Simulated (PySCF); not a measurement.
# GeH6O2Si: core binding energies at several levels of theory

Aim: compute the core binding energies of GeH6O2Si (`O[SiH2][O][GeH3]`) at several levels, and see how far they spread and what each costs.

Computed with PySCF 2.14.0, with density-fitted response routines of our own, on a single molecule in the gas phase. Atoms count from 0, in the outputs and in this text.

## Step 1: Starting geometry

10 atoms, charge 0, multiplicity 1; geometry from: GFN2-xTB. The atoms were then displaced at random by about 0.01 Å, so the start is not that level's minimum.

Bonds of the start (Å): O0–Si1 1.65, Si1–O2 1.63, O2–Ge3 1.69, O0–H4 0.92, Si1–H5 1.46, Si1–H6 1.47, Ge3–H7 1.49, Ge3–H8 1.51, Ge3–H9 1.52.

## Step 2: Optimising the geometry at PBE0-D3(BJ)/def2-SVP

The job: settings as JSON, then the geometry in Å.

```
{"job": {"xc": "PBE0", "basis": "def2-SVP", "d3": "d3bj", "grid": 1, "shake": 0.01, "kind": "geom"}, "charge": 0, "multiplicity": 1}
O      1.155630    -1.114940     0.448480
Si     1.283490     0.455240    -0.039330
O     -0.216200     0.876860    -0.533840
Ge    -1.668020     0.004320    -0.592500
H      1.884470    -1.574640     0.770310
H      2.170920     0.568110    -1.194080
H      1.651360     1.321730     1.084280
H     -1.509030    -1.169200    -1.503380
H     -2.639070     1.033620    -1.125940
H     -2.063110    -0.422020     0.812100
```

Launch:

```sh
> OMP_NUM_THREADS=1 python probes_run.py task.json out
```

This one command runs all jobs of the session in turn.

What it wrote:

```text
step   0  E = -2519.61528018  max force = 0.042080
step   1  E = -2519.62296956  max force = 0.021869
step   2  E = -2519.62434571  max force = 0.008659
step   3  E = -2519.62454002  max force = 0.001280
step   4  E = -2519.62454868  max force = 0.000405
optimisation converged
```

Wall time 39 s (1 thread of Arm Neoverse N1, shared host); peak memory 0.45 GiB.

Relaxation path:

```csv
step,energy from step 0 (eV),largest force component (eV/Å)
0,0.0000,2.1638
1,-0.2092,1.1245
2,-0.2467,0.4453
3,-0.2520,0.0658
4,-0.2522,0.0208
```

Distances of close pairs at the start and the end, largest changes first:

```csv
bond,before (Å),after (Å),change (Å)
O2–Ge3,1.695,1.787,+0.092
Ge3–H7,1.494,1.537,+0.043
O0–H4,0.920,0.960,+0.040
Si1–H5,1.461,1.494,+0.033
Si1–H6,1.466,1.494,+0.028
Ge3–H8,1.512,1.536,+0.023
Ge3–H9,1.520,1.538,+0.017
O0–Si1,1.649,1.666,+0.017
```

The next job starts from the end point, and lists it.

```csv
at the end point,value
point group (found at 0.08 Å tolerance),Cs
"rotational constants (GHz, main isotopes)","8.959, 1.700, 1.481"
dipole moment (D),1.49
```

## Step 3: Core holes by ΔSCF: SCAN, X2C

The job: settings as JSON, then the geometry in Å.

```
{"job": {"kind": "xps"}, "charge": 0, "multiplicity": 1}
O      1.153273    -1.115287     0.447522
Si     1.305064     0.469904    -0.042010
O     -0.195946     0.913630    -0.538213
Ge    -1.732801     0.003849    -0.593411
H      1.920375    -1.584902     0.782848
H      2.278354     0.591845    -1.168566
H      1.752777     1.339728     1.086933
H     -1.567487    -1.202506    -1.532139
H     -2.757202     1.004612    -1.147537
H     -2.105184    -0.441270     0.830370
```

Level: delta-SCF UKS SCAN, pcX-2 on the ionised atom, pcseg-1 elsewhere, spin-free X2C.

What it wrote:

```text
ground state, core basis on atom 0 (O), 134 functions
  cycle   1  E = -2537.98848003  |g| = 1.07e+00
  cycle   2  E = -2537.25732930  |g| = 2.18e+00
  cycle   3  E = -2538.18710011  |g| = 1.61e-01
  cycle   4  E = -2538.18965339  |g| = 1.33e-01
  cycle   5  E = -2538.19285780  |g| = 2.32e-02
  cycle   6  E = -2538.19296596  |g| = 5.18e-03
  cycle   7  E = -2538.19297845  |g| = 1.38e-03
  cycle   8  E = -2538.19297679  |g| = 1.66e-04
  E(ground) = -2538.35977936 Eh
hole in O 1s of atom 0
  cycle   1  E = -2517.58605744  |g| = 2.22e+00
  cycle   2  E = -2516.65551000  |g| = 2.31e+00
  cycle   3  E = -2518.21148155  |g| = 6.87e-01
  cycle   4  E = -2518.25069412  |g| = 6.06e-01
  cycle   5  E = -2518.39192660  |g| = 1.01e-01
  cycle   6  E = -2518.39589252  |g| = 1.50e-02
  cycle   7  E = -2518.39601325  |g| = 6.25e-03
  cycle   8  E = -2518.39603538  |g| = 1.76e-03
  cycle   9  E = -2518.39603874  |g| = 4.93e-04
  E(ion) = -2518.56363920 Eh   <S^2> = 0.7615   hole on atom = 1.000   binding energy = 538.680 eV
ground state, core basis on atom 1 (Si), 145 functions
  cycle   1  E = -2538.26902495  |g| = 2.97e-01
  cycle   2  E = -2538.26800278  |g| = 1.11e-01
  cycle   3  E = -2538.26682905  |g| = 1.31e-01
  cycle   4  E = -2538.26995817  |g| = 2.05e-02
  cycle   5  E = -2538.27002292  |g| = 5.24e-03
  cycle   6  E = -2538.27002783  |g| = 9.61e-04
  cycle   7  E = -2538.27002545  |g| = 1.07e-04
  E(ground) = -2538.39730947 Eh
hole in Si 1s of atom 1
  cycle   1  E = -2469.31547138  |g| = 4.35e+00
  cycle   2  E = -2469.42862665  |g| = 2.16e+00
  cycle   3  E = -2469.98486162  |g| = 8.88e-01
  cycle   4  E = -2470.28836087  |g| = 4.27e-01
  cycle   5  E = -2470.34806889  |g| = 1.34e-01
  cycle   6  E = -2470.35588447  |g| = 3.80e-02
  cycle   7  E = -2470.35602314  |g| = 3.27e-02
  cycle   8  E = -2470.35644213  |g| = 2.81e-03
  cycle   9  E = -2470.35644548  |g| = 6.09e-04
  cycle  10  E = -2470.35644697  |g| = 1.33e-04
  E(ion) = -2470.49182312 Eh   <S^2> = 0.7520   hole on atom = 1.000   binding energy = 1847.802 eV
hole in Si 2p of atom 1
  cycle   1  E = -2533.98144213  |g| = 1.24e+00
  cycle   2  E = -2533.89473176  |g| = 1.10e+00
  cycle   3  E = -2534.23245815  |g| = 3.86e-01
  cycle   4  E = -2534.28614438  |g| = 1.47e-01
  cycle   5  E = -2534.29365220  |g| = 4.15e-02
  cycle   6  E = -2534.29422162  |g| = 2.52e-02
  cycle   7  E = -2534.29445971  |g| = 5.48e-03
  cycle   8  E = -2534.29447183  |g| = 8.59e-04
  cycle   9  E = -2534.29447179  |g| = 1.58e-04
  E(ion) = -2534.43249262 Eh   <S^2> = 0.7519   hole on atom = 1.003   binding energy = 107.888 eV
  2p3/2 = 107.718 eV   2p1/2 = 108.345 eV
ground state, core basis on atom 2 (O), 134 functions
  cycle   1  E = -2538.19565012  |g| = 1.13e-01
  cycle   2  E = -2538.19285652  |g| = 1.41e-01
  cycle   3  E = -2538.19596848  |g| = 5.62e-02
  cycle   4  E = -2538.19651616  |g| = 5.81e-03
  cycle   5  E = -2538.19652226  |g| = 9.98e-04
  cycle   6  E = -2538.19652944  |g| = 4.89e-04
  E(ground) = -2538.36224989 Eh
hole in O 1s of atom 2
  cycle   1  E = -2517.60638446  |g| = 2.23e+00
  cycle   2  E = -2517.13548201  |g| = 2.22e+00
  cycle   3  E = -2518.39926404  |g| = 3.93e-01
  cycle   4  E = -2518.43744522  |g| = 1.45e-01
  cycle   5  E = -2518.44357565  |g| = 7.79e-02
  cycle   6  E = -2518.44582021  |g| = 1.05e-02
  cycle   7  E = -2518.44587510  |g| = 2.74e-03
  cycle   8  E = -2518.44587809  |g| = 9.34e-04
  cycle   9  E = -2518.44588129  |g| = 1.66e-04
  E(ion) = -2518.61221272 Eh   <S^2> = 0.7628   hole on atom = 1.000   binding energy = 537.426 eV
```

Wall time 32 s (1 thread of Arm Neoverse N1, shared host); peak memory 0.45 GiB.

The holes in one table. −ε is the ground-state orbital energy:

```csv
hole,stands for,environment,ΔSCF (eV; 2p as the shell's mean),−ε (eV),⟨S²⟩
O1s on O0,O0,"oxygen bonded to Si, H",538.68,516.7,0.762
Si1s on Si1,Si1,"silicon bonded to 2 O, 2 H",1847.80,1794.2,0.752
Si2p on Si1,Si1,"silicon bonded to 2 O, 2 H",107.93,96.8,0.752
O1s on O2,O2,"oxygen bonded to Ge, Si",537.43,516.3,0.763
```

With the spin-orbit splitting: Si1 2p3/2 107.72, 2p1/2 108.35 eV. The table gives each 2p level as the mean over the whole 2p shell (two parts 2p3/2, one part 2p1/2), which differs a little from the single hole in the log.

## Step 4: Core-electron binding energies: B3LYP, X2C

Settings changed since step 3:

```diff
@@ -1,2 +1,2 @@
-{"job": {"kind": "xps"}, "charge": 0, "multiplicity": 1}
+{"job": {"kind": "xps", "xc": "B3LYP"}, "charge": 0, "multiplicity": 1}
 O      1.153273    -1.115287     0.447522
```

With the program's defaults for keys left out, this is: delta-SCF UKS B3LYP, pcX-2 on the ionised atom, pcseg-1 elsewhere, spin-free X2C.

What it wrote:

```text
ground state, core basis on atom 0 (O), 134 functions
  cycle   1  E = -2538.15820026  |g| = 1.07e+00
  cycle   2  E = -2537.60642535  |g| = 1.98e+00
  cycle   3  E = -2538.35924369  |g| = 1.28e-01
  cycle   4  E = -2538.36066947  |g| = 1.07e-01
  cycle   5  E = -2538.36268745  |g| = 1.52e-02
  cycle   6  E = -2538.36273960  |g| = 2.01e-03
  cycle   7  E = -2538.36274203  |g| = 3.79e-04
  E(ground) = -2538.36647379 Eh
hole in O 1s of atom 0
  cycle   1  E = -2517.77069260  |g| = 2.23e+00
  cycle   2  E = -2517.54179063  |g| = 2.08e+00
  cycle   3  E = -2518.54606463  |g| = 3.11e-01
  cycle   4  E = -2518.55202978  |g| = 2.39e-01
  cycle   5  E = -2518.57363653  |g| = 2.69e-02
  cycle   6  E = -2518.57389709  |g| = 3.19e-03
  cycle   7  E = -2518.57390314  |g| = 7.29e-04
  cycle   8  E = -2518.57390346  |g| = 3.03e-04
  E(ion) = -2518.57760533 Eh   <S^2> = 0.7566   hole on atom = 1.000   binding energy = 538.483 eV
ground state, core basis on atom 1 (Si), 145 functions
  cycle   1  E = -2538.41251585  |g| = 1.72e-01
  cycle   2  E = -2538.41259918  |g| = 6.09e-02
  cycle   3  E = -2538.41273357  |g| = 4.52e-02
  cycle   4  E = -2538.41305723  |g| = 1.46e-02
  cycle   5  E = -2538.41309469  |g| = 1.74e-03
  cycle   6  E = -2538.41309378  |g| = 5.82e-04
  cycle   7  E = -2538.41309268  |g| = 4.15e-05
  E(ground) = -2538.41672798 Eh
hole in Si 1s of atom 1
  cycle   1  E = -2469.49624469  |g| = 4.39e+00
  cycle   2  E = -2469.83877053  |g| = 2.01e+00
  cycle   3  E = -2470.32607799  |g| = 7.38e-01
  cycle   4  E = -2470.50128750  |g| = 3.80e-01
  cycle   5  E = -2470.55151077  |g| = 9.21e-02
  cycle   6  E = -2470.55517983  |g| = 2.75e-02
  cycle   7  E = -2470.55542205  |g| = 9.75e-03
  cycle   8  E = -2470.55545833  |g| = 6.79e-04
  cycle   9  E = -2470.55546038  |g| = 1.33e-04
  E(ion) = -2470.55903028 Eh   <S^2> = 0.7516   hole on atom = 1.000   binding energy = 1846.502 eV
hole in Si 2p of atom 1
  cycle   1  E = -2534.12986566  |g| = 1.23e+00
  cycle   2  E = -2534.14557314  |g| = 9.92e-01
  cycle   3  E = -2534.41008699  |g| = 2.94e-01
  cycle   4  E = -2534.44002664  |g| = 1.10e-01
  cycle   5  E = -2534.44424286  |g| = 2.86e-02
  cycle   6  E = -2534.44454641  |g| = 1.41e-02
  cycle   7  E = -2534.44461926  |g| = 1.11e-03
  cycle   8  E = -2534.44462098  |g| = 2.88e-04
  E(ion) = -2534.44817780 Eh   <S^2> = 0.7516   hole on atom = 1.002   binding energy = 107.990 eV
  2p3/2 = 107.747 eV   2p1/2 = 108.368 eV
ground state, core basis on atom 2 (O), 134 functions
  cycle   1  E = -2538.36514220  |g| = 7.55e-02
  cycle   2  E = -2538.36451319  |g| = 7.37e-02
  cycle   3  E = -2538.36524985  |g| = 3.82e-02
  cycle   4  E = -2538.36549423  |g| = 3.85e-03
  cycle   5  E = -2538.36549890  |g| = 9.02e-04
  cycle   6  E = -2538.36549841  |g| = 2.29e-04
  E(ground) = -2538.36845679 Eh
hole in O 1s of atom 2
  cycle   1  E = -2517.79128795  |g| = 2.25e+00
  cycle   2  E = -2517.42875228  |g| = 2.19e+00
  cycle   3  E = -2518.59912725  |g| = 3.04e-01
  cycle   4  E = -2518.62260056  |g| = 9.26e-02
  cycle   5  E = -2518.62505205  |g| = 4.34e-02
  cycle   6  E = -2518.62573756  |g| = 3.75e-03
  cycle   7  E = -2518.62574243  |g| = 8.27e-04
  cycle   8  E = -2518.62574451  |g| = 2.97e-04
  E(ion) = -2518.62856365 Eh   <S^2> = 0.7571   hole on atom = 1.000   binding energy = 537.150 eV
```

Run time: 46 s. Hardware: 1 thread of Arm Neoverse N1, shared host; peak memory 0.54 GiB.

Binding energies by hole, beside the orbital energy of the ground state; the difference holds orbital relaxation and, for a density functional, its self-interaction error:

```csv
hole,stands for,environment,ΔSCF (eV; 2p as the shell's mean),−ε (eV),⟨S²⟩
O1s on O0,O0,"oxygen bonded to Si, H",538.48,520.9,0.757
Si1s on Si1,Si1,"silicon bonded to 2 O, 2 H",1846.50,1803.7,0.752
Si2p on Si1,Si1,"silicon bonded to 2 O, 2 H",107.95,99.4,0.752
O1s on O2,O2,"oxygen bonded to Ge, Si",537.15,520.4,0.757
```

With the spin-orbit splitting: Si1 2p3/2 107.75, 2p1/2 108.37 eV. The table gives each 2p level as the mean over the whole 2p shell (two parts 2p3/2, one part 2p1/2), which differs a little from the single hole in the log.

## Step 5: Core holes by ΔSCF: PBE0, X2C

Settings changed since step 4:

```diff
@@ -1,2 +1,2 @@
-{"job": {"kind": "xps", "xc": "B3LYP"}, "charge": 0, "multiplicity": 1}
+{"job": {"kind": "xps", "xc": "PBE0"}, "charge": 0, "multiplicity": 1}
 O      1.153273    -1.115287     0.447522
```

Level: delta-SCF UKS PBE0, pcX-2 on the ionised atom, pcseg-1 elsewhere, spin-free X2C.

What it wrote:

```text
ground state, core basis on atom 0 (O), 134 functions
  cycle   1  E = -2537.55792921  |g| = 9.68e-01
  cycle   2  E = -2537.21252403  |g| = 1.65e+00
  cycle   3  E = -2537.72665532  |g| = 9.91e-02
  cycle   4  E = -2537.72758704  |g| = 7.82e-02
  cycle   5  E = -2537.72866499  |g| = 1.08e-02
  cycle   6  E = -2537.72868517  |g| = 1.26e-03
  cycle   7  E = -2537.72868646  |g| = 2.94e-04
  E(ground) = -2537.73172414 Eh
hole in O 1s of atom 0
  cycle   1  E = -2517.15274379  |g| = 2.23e+00
  cycle   2  E = -2517.03728656  |g| = 1.97e+00
  cycle   3  E = -2517.93671203  |g| = 2.82e-01
  cycle   4  E = -2517.94528664  |g| = 1.92e-01
  cycle   5  E = -2517.95927773  |g| = 2.32e-02
  cycle   6  E = -2517.95947383  |g| = 2.77e-03
  cycle   7  E = -2517.95948029  |g| = 7.65e-04
  cycle   8  E = -2517.95947935  |g| = 2.92e-04
  E(ion) = -2517.96245763 Eh   <S^2> = 0.7577   hole on atom = 1.000   binding energy = 537.949 eV
ground state, core basis on atom 1 (Si), 145 functions
  cycle   1  E = -2537.77787447  |g| = 2.15e-01
  cycle   2  E = -2537.77779025  |g| = 6.41e-02
  cycle   3  E = -2537.77768390  |g| = 6.48e-02
  cycle   4  E = -2537.77842579  |g| = 1.03e-02
  cycle   5  E = -2537.77844261  |g| = 1.74e-03
  cycle   6  E = -2537.77844381  |g| = 3.49e-04
  E(ground) = -2537.78136070 Eh
hole in Si 1s of atom 1
  cycle   1  E = -2468.89361820  |g| = 4.38e+00
  cycle   2  E = -2469.35594762  |g| = 1.87e+00
  cycle   3  E = -2469.77991483  |g| = 6.46e-01
  cycle   4  E = -2469.91447658  |g| = 3.20e-01
  cycle   5  E = -2469.95099753  |g| = 7.25e-02
  cycle   6  E = -2469.95325966  |g| = 2.03e-02
  cycle   7  E = -2469.95339493  |g| = 7.22e-03
  cycle   8  E = -2469.95341259  |g| = 5.06e-04
  cycle   9  E = -2469.95341147  |g| = 1.31e-04
  E(ion) = -2469.95627076 Eh   <S^2> = 0.7517   hole on atom = 1.000   binding energy = 1845.615 eV
hole in Si 2p of atom 1
  cycle   1  E = -2533.50906926  |g| = 1.22e+00
  cycle   2  E = -2533.57348805  |g| = 9.12e-01
  cycle   3  E = -2533.79609445  |g| = 2.62e-01
  cycle   4  E = -2533.82009035  |g| = 9.38e-02
  cycle   5  E = -2533.82316547  |g| = 2.40e-02
  cycle   6  E = -2533.82338846  |g| = 1.08e-02
  cycle   7  E = -2533.82343150  |g| = 1.06e-03
  cycle   8  E = -2533.82342876  |g| = 2.93e-04
  E(ion) = -2533.82627210 Eh   <S^2> = 0.7520   hole on atom = 1.002   binding energy = 107.623 eV
  2p3/2 = 107.381 eV   2p1/2 = 107.999 eV
ground state, core basis on atom 2 (O), 134 functions
  cycle   1  E = -2537.73139342  |g| = 9.60e-02
  cycle   2  E = -2537.73094672  |g| = 6.47e-02
  cycle   3  E = -2537.73123343  |g| = 5.24e-02
  cycle   4  E = -2537.73170696  |g| = 2.94e-03
  cycle   5  E = -2537.73171021  |g| = 5.68e-04
  cycle   6  E = -2537.73171161  |g| = 1.84e-04
  E(ground) = -2537.73404775 Eh
hole in O 1s of atom 2
  cycle   1  E = -2517.17101648  |g| = 2.24e+00
  cycle   2  E = -2516.92940849  |g| = 2.08e+00
  cycle   3  E = -2517.98648863  |g| = 2.82e-01
  cycle   4  E = -2518.00721856  |g| = 7.89e-02
  cycle   5  E = -2518.00900853  |g| = 3.61e-02
  cycle   6  E = -2518.00948488  |g| = 2.97e-03
  cycle   7  E = -2518.00948949  |g| = 8.03e-04
  cycle   8  E = -2518.00948983  |g| = 2.88e-04
  E(ion) = -2518.01170083 Eh   <S^2> = 0.7584   hole on atom = 1.000   binding energy = 536.672 eV
```

It took 45 s on 1 thread of Arm Neoverse N1, shared host; peak memory 0.54 GiB.

The holes in one table. −ε is the ground-state orbital energy:

```csv
hole,stands for,environment,ΔSCF (eV; 2p as the shell's mean),−ε (eV),⟨S²⟩
O1s on O0,O0,"oxygen bonded to Si, H",537.95,523.1,0.758
Si1s on Si1,Si1,"silicon bonded to 2 O, 2 H",1845.61,1807.4,0.752
Si2p on Si1,Si1,"silicon bonded to 2 O, 2 H",107.59,100.2,0.752
O1s on O2,O2,"oxygen bonded to Ge, Si",536.67,522.7,0.758
```

With the spin-orbit splitting: Si1 2p3/2 107.38, 2p1/2 108.00 eV. The table gives each 2p level as the mean over the whole 2p shell (two parts 2p3/2, one part 2p1/2), which differs a little from the single hole in the log.

## Step 6: X-ray photoelectron lines: PBE, X2C

Settings changed since step 5:

```diff
@@ -1,2 +1,2 @@
-{"job": {"kind": "xps", "xc": "PBE0"}, "charge": 0, "multiplicity": 1}
+{"job": {"kind": "xps", "xc": "PBE"}, "charge": 0, "multiplicity": 1}
 O      1.153273    -1.115287     0.447522
```

Method: delta-SCF UKS PBE, pcX-2 on the ionised atom, pcseg-1 elsewhere, spin-free X2C.

What it wrote:

```text
ground state, core basis on atom 0 (O), 134 functions
  cycle   1  E = -2537.41762031  |g| = 1.14e+00
  cycle   2  E = -2536.12049394  |g| = 2.72e+00
  cycle   3  E = -2537.64422724  |g| = 2.15e-01
  cycle   4  E = -2537.64598755  |g| = 2.22e-01
  cycle   5  E = -2537.65487724  |g| = 3.86e-02
  cycle   6  E = -2537.65523027  |g| = 6.49e-03
  cycle   7  E = -2537.65524364  |g| = 1.29e-03
  cycle   8  E = -2537.65524373  |g| = 2.34e-04
  E(ground) = -2537.65943186 Eh
hole in O 1s of atom 0
  cycle   1  E = -2517.08797884  |g| = 2.24e+00
  cycle   2  E = -2514.64851828  |g| = 2.80e+00
  cycle   3  E = -2517.47009669  |g| = 1.00e+00
  cycle   4  E = -2517.67315190  |g| = 7.51e-01
  cycle   5  E = -2517.88464153  |g| = 1.75e-01
  cycle   6  E = -2517.89663983  |g| = 2.70e-02
  cycle   7  E = -2517.89702170  |g| = 8.12e-03
  cycle   8  E = -2517.89705497  |g| = 1.24e-03
  cycle   9  E = -2517.89705629  |g| = 3.42e-04
  E(ion) = -2517.90119706 Eh   <S^2> = 0.7562   hole on atom = 1.000   binding energy = 537.649 eV
ground state, core basis on atom 1 (Si), 145 functions
  cycle   1  E = -2537.70447346  |g| = 2.73e-01
  cycle   2  E = -2537.70412188  |g| = 8.16e-02
  cycle   3  E = -2537.70325829  |g| = 1.00e-01
  cycle   4  E = -2537.70501060  |g| = 2.85e-02
  cycle   5  E = -2537.70515137  |g| = 4.99e-03
  cycle   6  E = -2537.70515415  |g| = 1.60e-03
  cycle   7  E = -2537.70515808  |g| = 1.06e-04
  E(ground) = -2537.70920630 Eh
hole in Si 1s of atom 1
  cycle   1  E = -2468.85504902  |g| = 4.42e+00
  cycle   2  E = -2468.23160098  |g| = 2.58e+00
  cycle   3  E = -2469.23585475  |g| = 1.10e+00
  cycle   4  E = -2469.81849363  |g| = 5.23e-01
  cycle   5  E = -2469.88899256  |g| = 2.86e-01
  cycle   6  E = -2469.92475463  |g| = 4.37e-02
  cycle   7  E = -2469.92483686  |g| = 4.32e-02
  cycle   8  E = -2469.92555956  |g| = 6.36e-03
  cycle   9  E = -2469.92557435  |g| = 8.42e-04
  cycle  10  E = -2469.92557550  |g| = 2.74e-04
  E(ion) = -2469.92955315 Eh   <S^2> = 0.7513   hole on atom = 1.000   binding energy = 1844.378 eV
hole in Si 2p of atom 1
  cycle   1  E = -2533.44592168  |g| = 1.23e+00
  cycle   2  E = -2533.16117921  |g| = 1.31e+00
  cycle   3  E = -2533.67385340  |g| = 4.59e-01
  cycle   4  E = -2533.74870215  |g| = 2.01e-01
  cycle   5  E = -2533.76270076  |g| = 5.95e-02
  cycle   6  E = -2533.76394361  |g| = 3.65e-02
  cycle   7  E = -2533.76445565  |g| = 3.67e-03
  cycle   8  E = -2533.76446182  |g| = 6.75e-04
  cycle   9  E = -2533.76446111  |g| = 1.78e-04
  E(ion) = -2533.76841985 Eh   <S^2> = 0.7513   hole on atom = 1.002   binding energy = 107.234 eV
  2p3/2 = 106.983 eV   2p1/2 = 107.609 eV
ground state, core basis on atom 2 (O), 134 functions
  cycle   1  E = -2537.65718915  |g| = 1.21e-01
  cycle   2  E = -2537.65525302  |g| = 1.14e-01
  cycle   3  E = -2537.65607462  |g| = 9.60e-02
  cycle   4  E = -2537.65770478  |g| = 8.60e-03
  cycle   5  E = -2537.65772286  |g| = 2.09e-03
  cycle   6  E = -2537.65772274  |g| = 7.29e-04
  cycle   7  E = -2537.65772110  |g| = 5.52e-05
  E(ground) = -2537.66099128 Eh
hole in O 1s of atom 2
  cycle   1  E = -2517.10469345  |g| = 2.26e+00
  cycle   2  E = -2516.30931676  |g| = 2.47e+00
  cycle   3  E = -2517.88147344  |g| = 4.33e-01
  cycle   4  E = -2517.92516158  |g| = 2.21e-01
  cycle   5  E = -2517.94074089  |g| = 1.02e-01
  cycle   6  E = -2517.94465861  |g| = 1.06e-02
  cycle   7  E = -2517.94472437  |g| = 2.74e-03
  cycle   8  E = -2517.94472710  |g| = 3.29e-04
  E(ion) = -2517.94783564 Eh   <S^2> = 0.7568   hole on atom = 1.000   binding energy = 536.422 eV
```

Wall time 22 s (1 thread of Arm Neoverse N1, shared host); peak memory 0.54 GiB.

Binding energies by hole, beside the orbital energy of the ground state; the difference holds orbital relaxation and, for a density functional, its self-interaction error:

```csv
hole,stands for,environment,ΔSCF (eV; 2p as the shell's mean),−ε (eV),⟨S²⟩
O1s on O0,O0,"oxygen bonded to Si, H",537.65,510.7,0.756
Si1s on Si1,Si1,"silicon bonded to 2 O, 2 H",1844.38,1784.2,0.751
Si2p on Si1,Si1,"silicon bonded to 2 O, 2 H",107.19,94.6,0.751
O1s on O2,O2,"oxygen bonded to Ge, Si",536.42,510.3,0.757
```

With the spin-orbit splitting: Si1 2p3/2 106.98, 2p1/2 107.61 eV. The table gives each 2p level as the mean over the whole 2p shell (two parts 2p3/2, one part 2p1/2), which differs a little from the single hole in the log.

[end of part 1 of 2]
